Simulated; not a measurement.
**CH7AlOSi: a relaxation**

Wanted: a converged relaxation for CH7AlOSi, and a check of what comes out. The structure is shown as the input types it.

Method: UKS BHLYP/STO-3G.

**1. The system as given**

Bond lengths: C1–Si2 1.820 Å, Si2–Al3 2.347 Å, Al3–O4 1.750 Å, C1–H5 1.072 Å, C1–H6 1.155 Å, C1–H7 1.142 Å, Si2–H8 1.439 Å, Si2–H9 1.459 Å, Al3–H10 1.636 Å, O4–H11 0.994 Å. Angles (14 of 16 angles, heavy atoms first): C1–Si2–Al3 108.6°, Si2–Al3–O4 122.0°, C1–Si2–H8 111.0°, C1–Si2–H9 107.5°, Al3–Si2–H8 110.1°, Al3–Si2–H9 109.4°, Si2–C1–H5 113.9°, Si2–C1–H6 111.0°, Si2–C1–H7 110.8°, Si2–Al3–H10 119.8°, O4–Al3–H10 118.1°, Al3–O4–H11 110.9°, H8–Si2–H9 110.2°, H5–C1–H6 108.6°.

Coordinates:

```xyz
11

C     0.0135    1.5347   -0.5849
Si    0.2986   -0.2055   -1.0368
Al    0.1544   -1.5178    0.9041
O    -1.2890   -1.5551    1.8937
H     0.7270    1.9239    0.1135
H    -1.0456    1.6801   -0.1480
H     0.0422    2.2038   -1.5098
H    -0.6664   -0.6505   -2.0075
H     1.6470   -0.3000   -1.5864
H     1.4640   -2.3519    1.4208
H    -1.2804   -0.8186    2.5619
```

**2. The run**

The input, input.yaml:

```yaml
crystal:
  periodic: [false, false, false]
  atoms:
    - { symbol: C, position_ang: [0.0135, 1.5347, -0.5849] }
    - { symbol: Si, position_ang: [0.2986, -0.2055, -1.0368] }
    - { symbol: Al, position_ang: [0.1544, -1.5178, 0.9041] }
    - { symbol: O, position_ang: [-1.289, -1.5551, 1.8937] }
    - { symbol: H, position_ang: [0.727, 1.9239, 0.1135] }
    - { symbol: H, position_ang: [-1.0456, 1.6801, -0.148] }
    - { symbol: H, position_ang: [0.0422, 2.2038, -1.5098] }
    - { symbol: H, position_ang: [-0.6664, -0.6505, -2.0075] }
    - { symbol: H, position_ang: [1.647, -0.3, -1.5864] }
    - { symbol: H, position_ang: [1.464, -2.3519, 1.4208] }
    - { symbol: H, position_ang: [-1.2804, -0.8186, 2.5619] }
magnetization:
  spin_polarized: true
basis:
  gaussian: { orbitals: STO-3G }
hamiltonian:
  xc: bhlyp
relax:
  f_tol: 0.02
  max_steps: 40
```

Started as:

```console
> dft run input.yaml --threads 1 --pin off --max-ram 2048MiB --backend cpu --events-out ev --progress --plain --runs-dir out
```

What happens when this is run?

The program refused the input before any cycle. The line that matters: «line 20 column 7: hamiltonian.xc: unknown variant `bhlyp`, expected one of `lda`, `lda-pw`, `pw92`, `pbe`, `pbesol`, `rpbe`, `revpbe`, `blyp`, ...»

No functional of that name is defined in this program.

Remedy: pick a listed method.

Cost: the BHLYP/STO-3G relaxation behind this (11 atoms in its input) lasted 0.02 s of wall time on one thread of Arm Neoverse V2. The host was shared with other jobs. The program was a development build.
